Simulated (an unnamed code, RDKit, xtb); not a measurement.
# C3H10F2Si2: which of the isomers drawn lies lowest?

Which of a sample of isomers of C3H10F2Si2 is the most stable in the gas at 298.15 K, and what are its properties? The sample is small against all isomers, and the most stable one of this formula need not be in it.

Plan: many cheap relaxations first (GFN2-xTB), then density-functional screening, relaxation at PBE-D3(BJ)/def2-SVP, vibrations (at GFN2-xTB) and a final energy. The numbers are computed, not measured.

### 1 Possible bonding patterns

Isomers were taken from a list of plausible structures; this is a sample, not all of them. That gives 5 candidates.

```tsv
label	SMILES	spin
c143	FC[SiH2]C[C@H](F)[SiH3]	singlet
c419	FC(F)[C@@H]([SiH3])C[SiH3]	singlet
c517	C[C@@H](F)[SiH2]C[SiH2]F	singlet
c777	FC(F)C[SiH2]C[SiH3]	singlet
c992	C[Si@@H]([SiH3])[C@H](F)CF	singlet
```

Candidates are built by distance geometry, with a force field where one applies, in up to four conformers (letters a to d).

### 2 Search with GFN2-xTB

All 20 starts are relaxed the same way. One of them, c992a (taken from a list of plausible isomers, embedded by distance geometry and MMFF94), in full:

Contents of start.xyz:

```xyz
17
c992a
C     -1.355990     0.910813     2.244488
C     -0.948060    -1.325158     0.229405
C     -1.097892    -1.966590    -1.119049
F      0.373695    -1.440658     0.635620
F     -0.392330    -1.236938    -2.031594
Si    -1.448257     0.424547     0.499334
Si    -0.102755     1.852893    -0.731266
H     -1.697769     1.956748     2.369919
H     -0.335923     0.831346     2.645136
H     -1.967138     0.292707     2.891031
H     -2.881547     0.567394     0.056658
H     -0.517793     3.243499    -0.464449
H      1.325666     1.654670    -0.402429
H     -0.316175     1.605116    -2.214833
H     -1.451758    -1.948461     1.015168
H     -0.732901    -2.947576    -1.140588
H     -2.127712    -1.957988    -1.426426
```

The run is started by

```
xtb start.xyz --gfn 2 --opt
```

The program printed, shortened:

```text
* xtb version 6.7.1
[...]
          :  # basis functions                  50          :
[...]
          :  # electrons                        44          :
[...]
          :  Hamiltonian                  GFN2-xTB          :
[...]
          :  net charge                          0          :
          :  unpaired electrons                  0          :
[...]
   *** convergence criteria satisfied after 14 iterations ***
[...]
   *** GEOMETRY OPTIMIZATION CONVERGED AFTER 22 ITERATIONS ***
[...]
   *** convergence criteria satisfied after 3 iterations ***
[...]
         ::                     SUMMARY                     ::
         :::::::::::::::::::::::::::::::::::::::::::::::::::::
         :: total energy             -24.423567515772 Eh    ::
         :: gradient norm              0.000397096522 Eh/a0 ::
         :: HOMO-LUMO gap              4.420924125147 eV    ::
         ::.................................................::
         :: SCC energy               -24.616197547790 Eh    ::
         :: -> isotropic ES            0.048628050224 Eh    ::
         :: -> anisotropic ES          0.001776353976 Eh    ::
         :: -> anisotropic XC         -0.003498941406 Eh    ::
         :: -> dispersion             -0.011778232158 Eh    ::
         :: repulsion energy           0.192630032018 Eh    ::
         :: add. restraining           0.000000000000 Eh    ::
         :: total charge              -0.000000000000 e     ::
         :::::::::::::::::::::::::::::::::::::::::::::::::::::
[...]
        22        2.0000           -0.3739769             -10.1764 (HOMO)
        23                         -0.2115109              -5.7555 (LUMO)
[...]
     #   Z          covCN         q      C6AA      α(0)
     1   6          3.649    -0.209    25.031     7.188
     2   6          3.549     0.011    21.384     6.762
     3   6          3.619     0.098    19.396     6.351
     4   9          0.791    -0.284    12.140     4.116
     5   9          0.784    -0.261    11.884     4.072
     6  14          3.615     0.406   100.246    19.218
     7  14          3.693     0.382   100.161    19.170
     8   1          0.925     0.023     2.682     2.561
     9   1          0.925     0.041     2.432     2.439
    10   1          0.925     0.041     2.439     2.442
    11   1          0.914    -0.087     5.124     3.541
    12   1          0.916    -0.120     6.313     3.930
    13   1          0.918    -0.083     4.994     3.495
    14   1          0.918    -0.095     5.408     3.637
[...]
     #   Z sym  total        # sym  WBO       # sym  WBO       # sym  WBO
 ---------------------------------------------------------------------------
     1   6      3.980 --     8      0.994     9      0.983    10      0.981
                             6      0.923
     2   6      3.821 --     3      1.022    15      0.980     4      0.926
                             6      0.781
     3   6      3.895 --     2      1.022    17      0.975    16      0.967
                             5      0.928
     4   9      0.982 --     2      0.926
     5   9      1.007 --     3      0.928
     6  14      3.571 --     1      0.923    11      0.886     7      0.835
                             2      0.781
     7  14      3.647 --    14      0.901    13      0.898    12      0.897
                             6      0.835
     8   1      0.999 --     1      0.994
[...]
molecular dipole:
                 x           y           z       tot (Debye)
 q only:       -0.741       0.381       0.252
   full:       -0.749      -0.163       0.463       2.276
molecular quadrupole (traceless):
[...]
          | TOTAL ENERGY              -24.423567515772 Eh   |
          | GRADIENT NORM               0.000397096522 Eh/α |
          | HOMO-LUMO GAP               4.420924125147 eV   |
           -------------------------------------------------
[...]
```

### 3 Distinct minima at GFN2-xTB

20 of the 20 relaxations converged. 20 distinct structures remain:

```tsv
label	start	SMILES after	spin	energy (kcal/mol)
c517c	drawn	C[C@@H](F)[SiH2]C[SiH2]F	singlet	0.0
c517a	drawn	C[C@@H](F)[SiH2]C[SiH2]F	singlet	0.4
c517d	drawn	C[C@@H](F)[SiH2]C[SiH2]F	singlet	0.6
c517b	drawn	C[C@@H](F)[SiH2]C[SiH2]F	singlet	0.7
c419d	drawn	FC(F)[C@@H]([SiH3])C[SiH3]	singlet	33.4
c419c	drawn	FC(F)[C@@H]([SiH3])C[SiH3]	singlet	33.9
c419a	drawn	FC(F)[C@@H]([SiH3])C[SiH3]	singlet	34.3
c419b	drawn	FC(F)[C@@H]([SiH3])C[SiH3]	singlet	34.5
c777b	drawn	FC(F)C[SiH2]C[SiH3]	singlet	37.9
c777a	drawn	FC(F)C[SiH2]C[SiH3]	singlet	37.9
c777c	drawn	FC(F)C[SiH2]C[SiH3]	singlet	38.0
c777d	drawn	FC(F)C[SiH2]C[SiH3]	singlet	38.0
c143c	drawn	FC[SiH2]C[C@H](F)[SiH3]	singlet	46.7
c143a	drawn	FC[SiH2]C[C@H](F)[SiH3]	singlet	47.0
c143b	drawn	FC[SiH2]C[C@H](F)[SiH3]	singlet	47.8
c143d	drawn	FC[SiH2]C[C@H](F)[SiH3]	singlet	48.3
c992a	drawn	C[Si@@H]([SiH3])[C@H](F)CF	singlet	49.7
c992b	drawn	C[Si@@H]([SiH3])[C@H](F)CF	singlet	51.0
c992c	drawn	C[Si@@H]([SiH3])[C@H](F)CF	singlet	51.6
c992d	drawn	C[Si@@H]([SiH3])[C@H](F)CF	singlet	52.3
```

### 4 Single points on the low minima

A choice of the minima (the low ones first, few conformers of a pattern, up to a cap) and the lowest that fell apart get a single point at r2SCAN-D4/def2-SVP on the tight-binding geometry, and one at HF/STO-3G for comparison. The lowest singlets are also tried as triplets at the same geometry (label ending in t). The first, c517c:

Contents of input.yaml:

```yaml
crystal:
  periodic: [false, false, false]
  atoms:
    - symbol: C
      position_ang: [-2.712440, 0.290009, 1.630811]
    - symbol: C
      position_ang: [-2.103326, 1.215782, 0.592351]
    - symbol: C
      position_ang: [-0.760872, -0.393009, -1.709489]
    - symbol: F
      position_ang: [-0.736484, 1.347777, 0.860188]
    - symbol: F
      position_ang: [-1.635175, -2.722730, -0.361180]
    - symbol: Si
      position_ang: [-2.303092, 0.605309, -1.226747]
    - symbol: Si
      position_ang: [-0.295497, -1.845224, -0.582558]
    - symbol: H
      position_ang: [-2.465409, 0.628974, 2.635865]
    - symbol: H
      position_ang: [-2.343885, -0.725086, 1.506626]
    - symbol: H
      position_ang: [-3.792718, 0.286227, 1.515786]
    - symbol: H
      position_ang: [-2.505350, 2.227051, 0.723911]
    - symbol: H
      position_ang: [-3.535970, -0.183606, -1.294245]
    - symbol: H
      position_ang: [-2.424102, 1.785520, -2.094789]
    - symbol: H
      position_ang: [0.090777, 0.286062, -1.749464]
    - symbol: H
      position_ang: [-0.904984, -0.760870, -2.725889]
    - symbol: H
      position_ang: [0.634234, -2.760994, -1.233907]
    - symbol: H
      position_ang: [0.117861, -1.458388, 0.755181]
basis:
  gaussian:
    orbitals: def2-SVP
scf:
  lower_state_search: off
hamiltonian:
  xc: {name: r2SCAN}
  dispersion: d4
```

The run is started by

```
dft run input.yaml --threads 4 --pin off --max-ram 7830MiB --events-out events.jsonl --progress --plain --runs-dir runs
```

The program printed, shortened:

```text
Warning: RAYON_NUM_THREADS=4 ignored (pool sized by the plan → 4); use --threads N
Functional definition: r2SCAN
  name "r2SCAN"
[...]
1742 factors; their error is unknown
[...]
mean field -24447.38507397 eV, -898.4248304357 hartree, gradient 4.5e-6 eV, S^2 0.000000; 0 other end points of the search recorded, 0 dependent functions left out
reference -24447.38508624 eV, -898.4248308865 hartree; 37, 37 occupied and 119, 119 virtual orbitals, 1742 factors
Total energy: -24447.49846019 eV, -898.4289973025 hartree
Checks for a lower state left out: stability, starts, cluster_reference, orbital_swaps, neighbouring_geometries, increment
```

Run time: 2.3 s. Hardware: 4 threads of Arm Neoverse V2, shared host; peak memory 0.2 GiB.

Relative energies in kcal/mol, each column from its lowest structure that stays in one piece:

```tsv
label	SMILES	spin	GFN2-xTB	HF/STO-3G	r2SCAN-D4/def2-SVP
c517a	C[C@@H](F)[SiH2]C[SiH2]F	singlet	0.4	0.0	0.0
c517c	C[C@@H](F)[SiH2]C[SiH2]F	singlet	0.0	1.0	0.7
c419d	FC(F)[C@@H]([SiH3])C[SiH3]	singlet	33.4	20.7	43.5
c419c	FC(F)[C@@H]([SiH3])C[SiH3]	singlet	33.9	21.9	43.6
c517at	C[C@@H](F)[SiH2]C[SiH2]F	triplet	–	–	162.9
c419dt	FC(F)[C@@H]([SiH3])C[SiH3]	triplet	–	–	206.0
```

### 5 Third filter: density-functional geometries

3 candidates are relaxed at PBE-D3(BJ)/def2-SVP (chosen among the lowest in one piece, one conformer a pattern, with other spins of them). The first, c517a:

Contents of input.yaml:

```yaml
crystal:
  periodic: [false, false, false]
  atoms:
    - {symbol: C, position_ang: [0.978445, -2.135364, -0.360506]}
    - {symbol: C, position_ang: [-0.015738, -0.996980, -0.217744]}
    - {symbol: C, position_ang: [-0.650130, 1.914307, 0.656187]}
    - {symbol: F, position_ang: [-1.057642, -1.420711, 0.613239]}
    - {symbol: F, position_ang: [-1.466346, 1.485905, -2.042956]}
    - {symbol: Si, position_ang: [0.719499, 0.597963, 0.562271]}
    - {symbol: Si, position_ang: [-1.182337, 2.677727, -0.993385]}
    - {symbol: H, position_ang: [1.421298, -2.372593, 0.603900]}
    - {symbol: H, position_ang: [0.489161, -3.028647, -0.745054]}
    - {symbol: H, position_ang: [1.766894, -1.840381, -1.046744]}
    - {symbol: H, position_ang: [-0.494067, -0.798809, -1.182985]}
    - {symbol: H, position_ang: [1.184747, 0.254678, 1.910985]}
    - {symbol: H, position_ang: [1.847930, 1.031278, -0.271021]}
    - {symbol: H, position_ang: [-1.519602, 1.464432, 1.137478]}
    - {symbol: H, position_ang: [-0.318518, 2.713784, 1.317161]}
    - {symbol: H, position_ang: [-2.449157, 3.390982, -0.908625]}
    - {symbol: H, position_ang: [-0.116106, 3.447517, -1.619397]}
basis:
  gaussian:
    orbitals: def2-SVP
hamiltonian:
  xc: {name: PBE}
  dispersion: d3bj
scf:
  lower_state_search: "off"
relax:
  f_tol: 0.006
```

The run is started by

```
dft run input.yaml --threads 4 --pin off --max-ram 7830MiB --events-out events.jsonl --progress --plain --runs-dir runs
```

The program printed, shortened:

```text
Warning: RAYON_NUM_THREADS=4 ignored (pool sized by the plan → 4); use --threads N
[...]
Functional definition: PBE
  name "PBE"
[...]
1742 factors; their error is unknown
[...]
mean field -24434.95182593 eV, -897.9679169977 hartree, gradient 2.8e-6 eV, S^2 0.000000; 0 other end points of the search recorded, 0 dependent functions left out
[...]
reference -24434.95186880 eV, -897.9679185732 hartree; 37, 37 occupied and 119, 119 virtual orbitals, 1742 factors
relax step   1: F+E_penalty+E_count = -24435.36227306 eV  Δ(F+E_penalty+E_count) = +0.000e0 eV  max|allowed force component| = 1.123e0 eV/Å  Δτ_max = 0.0000 Å  (20 SCF iters, accepted)
[...]
relax step   4: F+E_penalty+E_count = -24435.56177812 eV  Δ(F+E_penalty+E_count) = -2.678e-3 eV  max|allowed force component| = 5.160e-2 eV/Å  Δτ_max = 0.0202 Å  (21 SCF iters, accepted)
[...]
Atom 8 at     0.351746    -3.078565    -0.659027 Å, force     0.000138     0.000075     0.000277 eV/Å
Atom 9 at     1.736164    -1.991806    -1.012479 Å, force    -0.000069     0.000059    -0.000045 eV/Å
Atom 10 at    -0.441611    -0.753331    -1.241187 Å, force     0.000183    -0.000070     0.001067 eV/Å
Atom 11 at     1.361104     0.314052     1.817443 Å, force     0.000195    -0.000575     0.000007 eV/Å
Atom 12 at     1.844424     1.133536    -0.439416 Å, force    -0.000434    -0.000397     0.000748 eV/Å
Atom 13 at    -1.487350     1.343504     1.117951 Å, force     0.000442     0.000341    -0.000027 eV/Å
Atom 14 at    -0.338010     2.702374     1.353738 Å, force     0.000282    -0.000744    -0.000370 eV/Å
Atom 15 at    -2.596949     3.149823    -0.938186 Å, force    -0.000530     0.000144    -0.000128 eV/Å
Atom 16 at    -0.249503     3.760626    -1.378321 Å, force    -0.000034     0.000247    -0.000109 eV/Å
Dipole moment:     0.158871     0.157536     0.111066 e Å
Checks for a lower state left out: stability, starts, cluster_reference, orbital_swaps, neighbouring_geometries, increment
```

It took 18 s on 4 threads of Arm Neoverse V2, shared host; peak memory 0.19 GiB.

Energy change by step (eV): 0.0000, -0.1768, -0.1968, -0.1995, -0.2003, -0.2027, -0.2043, -0.2054, -0.2062, -0.2065, -0.2067, -0.2068, -0.2068.

After the run. Bond lengths: C1–C2 1.517 Å, C2–F4 1.419 Å, C2–Si6 1.918 Å, C3–Si6 1.896 Å, C3–Si7 1.872 Å, F5–Si7 1.653 Å, C1–H8 1.109 Å, C1–H9 1.109 Å, C1–H10 1.109 Å, C2–H11 1.113 Å, Si6–H12 1.506 Å, Si6–H13 1.507 Å, C3–H14 1.111 Å, C3–H15 1.111 Å, Si7–H16 1.502 Å, Si7–H17 1.502 Å. Some angles: C1–C2–F4 109.4°, C1–C2–Si6 115.8°, F4–C2–Si6 105.2°, C2–Si6–C3 107.3°, Si6–C3–Si7 113.7°, C3–Si7–F5 107.9°, C1–C2–H11 110.6°, F4–C2–H11 107.0°, Si6–C2–H11 108.5°, C2–C1–H8 111.4°.

### 6 The relaxed candidates

```tsv
label	spin	r2SCAN-D4/def2-SVP (kcal/mol)	PBE-D3(BJ)/def2-SVP, relaxed (kcal/mol)	time	note
c517a	singlet	0.0	0.0	18 s	
c419d	singlet	43.5	42.0	21 s	
c517at	triplet	162.9	75.2	3.7 min	fell apart (C[CH]F.F[SiH2]C[SiH2])
```

c517a: Bond lengths: C1–C2 1.517 Å, C2–F4 1.419 Å, C2–Si6 1.918 Å, C3–Si6 1.896 Å, C3–Si7 1.872 Å, F5–Si7 1.653 Å, C1–H8 1.109 Å, C1–H9 1.109 Å, C1–H10 1.109 Å, C2–H11 1.113 Å, Si6–H12 1.506 Å, Si6–H13 1.507 Å, C3–H14 1.111 Å, C3–H15 1.111 Å, Si7–H16 1.502 Å, Si7–H17 1.502 Å. Some angles: C1–C2–F4 109.4°, C1–C2–Si6 115.8°, F4–C2–Si6 105.2°, C2–Si6–C3 107.3°, Si6–C3–Si7 113.7°, C3–Si7–F5 107.9°, C1–C2–H11 110.6°, F4–C2–H11 107.0°, Si6–C2–H11 108.5°, C2–C1–H8 111.4°.

c419d: Bond lengths: C1–C2 1.520 Å, C2–C3 1.545 Å, C1–F4 1.376 Å, C1–F5 1.369 Å, C2–Si6 1.924 Å, C3–Si7 1.907 Å, C1–H8 1.116 Å, C2–H9 1.113 Å, Si6–H10 1.502 Å, Si6–H11 1.505 Å, Si6–H12 1.501 Å, C3–H13 1.111 Å, C3–H14 1.112 Å, Si7–H15 1.504 Å, Si7–H16 1.506 Å, Si7–H17 1.506 Å. Some angles: C1–C2–C3 112.2°, C1–C2–Si6 112.0°, C3–C2–Si6 110.0°, C2–C1–F4 110.0°, C2–C1–F5 110.4°, F4–C1–F5 107.6°, C2–C3–Si7 116.6°, C1–C2–H9 106.1°, C3–C2–H9 110.0°, Si6–C2–H9 106.2°.

c517at: Bond lengths: C1–C2 1.477 Å, C2–F4 1.364 Å, C3–Si6 1.901 Å, C3–Si7 1.875 Å, F5–Si7 1.654 Å, C1–H8 1.112 Å, C1–H9 1.119 Å, C1–H10 1.108 Å, C2–H11 1.101 Å, Si6–H12 1.509 Å, Si6–H13 1.506 Å, C3–H14 1.111 Å, C3–H15 1.111 Å, Si7–H16 1.500 Å, Si7–H17 1.502 Å. Some angles: C1–C2–F4 115.7°, Si6–C3–Si7 113.8°, C3–Si7–F5 108.7°, C1–C2–H11 125.8°, F4–C2–H11 112.2°, C2–C1–H8 111.5°, C2–C1–H9 112.8°, C2–C1–H10 109.9°, C3–Si6–H12 111.4°, C3–Si6–H13 111.1°.

### 7 Are they minima? Harmonic frequencies

The lowest few in one piece go on as finalists (c517at drops out). In this search the thermal terms come from GFN2-xTB at its own nearest minimum. The first, c517a:

Contents of start.xyz:

```xyz
17
c517a
C      0.903654    -2.183603    -0.304952
C     -0.017802    -0.979975    -0.236869
C     -0.639514     1.892872     0.654890
F     -1.111706    -1.272751     0.617453
F     -1.094260     1.485492    -2.131968
Si     0.757852     0.624247     0.472972
Si    -1.179112     2.655361    -0.967068
H      1.339203    -2.416767     0.687830
H      0.351746    -3.078565    -0.659027
H      1.736164    -1.991806    -1.012479
H     -0.441611    -0.753331    -1.241187
H      1.361104     0.314052     1.817443
H      1.844424     1.133536    -0.439416
H     -1.487350     1.343504     1.117951
H     -0.338010     2.702374     1.353738
H     -2.596949     3.149823    -0.938186
H     -0.249503     3.760626    -1.378321
```

The run is started by

```
xtb start.xyz --gfn 2 --ohess tight
```

The program printed, shortened:

```text
* xtb version 6.7.1
[...]
          :  # basis functions                  50          :
[...]
          :  # electrons                        44          :
[...]
          :  Hamiltonian                  GFN2-xTB          :
[...]
          :  net charge                          0          :
          :  unpaired electrons                  0          :
[...]
   *** convergence criteria satisfied after 13 iterations ***
[...]
   *** GEOMETRY OPTIMIZATION CONVERGED AFTER 17 ITERATIONS ***
[...]
   *** convergence criteria satisfied after 3 iterations ***
[...]
         ::                     SUMMARY                     ::
         :::::::::::::::::::::::::::::::::::::::::::::::::::::
         :: total energy             -24.502171675907 Eh    ::
         :: gradient norm              0.000429077876 Eh/a0 ::
         :: HOMO-LUMO gap              5.391383397973 eV    ::
         ::.................................................::
         :: SCC energy               -24.707520478479 Eh    ::
         :: -> isotropic ES            0.056615890686 Eh    ::
         :: -> anisotropic ES          0.002436261528 Eh    ::
         :: -> anisotropic XC          0.001253522050 Eh    ::
         :: -> dispersion             -0.011617823294 Eh    ::
         :: repulsion energy           0.205348802572 Eh    ::
         :: add. restraining           0.000000000000 Eh    ::
         :: total charge              -0.000000000000 e     ::
         :::::::::::::::::::::::::::::::::::::::::::::::::::::
[...]
        22        2.0000           -0.3916982             -10.6587 (HOMO)
        23                         -0.1935683              -5.2673 (LUMO)
[...]
molecular dipole:
                 x           y           z       tot (Debye)
 q only:        0.848       1.044       0.119
   full:        0.679       0.855       0.134       2.796
molecular quadrupole (traceless):
[...]
          | TOTAL ENERGY              -24.502171675909 Eh   |
          | TOTAL ENTHALPY            -24.371223555375 Eh   |
          | TOTAL FREE ENERGY         -24.419883743791 Eh   |
          | GRADIENT NORM               0.000429032250 Eh/α |
[...]
```

### 8 Thermal terms of the finalists

As xtb prints them, at 298.15 K, with its own treatment of low modes:

```tsv
label	SMILES	spin	lowest mode (cm⁻¹)	zero-point (kcal/mol)	G − E (kcal/mol)
c517a	C[C@@H](F)[SiH2]C[SiH2]F	singlet	33	74.6	51.6
c419d	FC(F)[C@@H]([SiH3])C[SiH3]	singlet	32	71.9	49.2
```

### 9 Last filter: a higher level

Each finalist gets a single point at CCSD(T)/def2-SVP + MP2/def2-TZVPP - MP2/def2-SVP.

c517a, CCSD(T)/def2-SVP:

Contents of input.yaml:

```yaml
basis:
  gaussian:
    orbitals: def2-SVP
crystal:
  periodic: [false, false, false]
  atoms:
    - {symbol: C, position_ang: [0.903654, -2.183603, -0.304952]}
    - {symbol: C, position_ang: [-0.017802, -0.979975, -0.236869]}
    - {symbol: C, position_ang: [-0.639514, 1.892872, 0.654890]}
    - {symbol: F, position_ang: [-1.111706, -1.272751, 0.617453]}
    - {symbol: F, position_ang: [-1.094260, 1.485492, -2.131968]}
    - {symbol: Si, position_ang: [0.757852, 0.624247, 0.472972]}
    - {symbol: Si, position_ang: [-1.179112, 2.655361, -0.967068]}
    - {symbol: H, position_ang: [1.339203, -2.416767, 0.687830]}
    - {symbol: H, position_ang: [0.351746, -3.078565, -0.659027]}
    - {symbol: H, position_ang: [1.736164, -1.991806, -1.012479]}
    - {symbol: H, position_ang: [-0.441611, -0.753331, -1.241187]}
    - {symbol: H, position_ang: [1.361104, 0.314052, 1.817443]}
    - {symbol: H, position_ang: [1.844424, 1.133536, -0.439416]}
    - {symbol: H, position_ang: [-1.487350, 1.343504, 1.117951]}
    - {symbol: H, position_ang: [-0.338010, 2.702374, 1.353738]}
    - {symbol: H, position_ang: [-2.596949, 3.149823, -0.938186]}
    - {symbol: H, position_ang: [-0.249503, 3.760626, -1.378321]}
correlation:
  method: ccsd_t
  frozen_orbitals: {F: 1, C: 1, H: 0, Si: 5}
```

The run is started by

```
dft run input.yaml --threads 4 --pin off --max-ram 7830MiB --events-out events.jsonl --progress --plain --runs-dir runs
```

The program printed, shortened:

```text
Warning: RAYON_NUM_THREADS=4 ignored (pool sized by the plan → 4); use --threads N
Functional definition: HF
  name "HF"
[...]
1545 factors; integrals over basis functions are off by at most 1.2e-3 eV
[...]
mean field -24376.09656264 eV, -895.8050259655 hartree, gradient 1.3e-6 eV, S^2 0.000000; 0 other end points of the search recorded, 0 dependent functions left out
15 core orbitals not correlated: weight in the atoms' cores, before any rotation towards them, 1.000 or more for the frozen orbitals, at most 0.000 for the correlated occupied ones
reference -24376.09656264 eV, -895.8050259655 hartree; 22, 22 occupied and 119, 119 virtual orbitals, 1545 factors
second order -27.03230540 eV of doubles, -0.00000000 eV of singles
cycle   1  -28.25784710 eV  change    -1.2e0 eV  update   1.2e-1
[...]
cycle   9  -29.14079134 eV  change   -5.0e-6 eV  update   1.8e-5
perturbative correction -0.70991273 eV, -0.0260888118 hartree
Total energy: -24405.94726672 eV, -896.9020191067 hartree
```

Run time: 35 s. Hardware: 4 threads of Arm Neoverse V2, shared host; peak memory 1.5 GiB.

(Continued in part 2 of 2.)
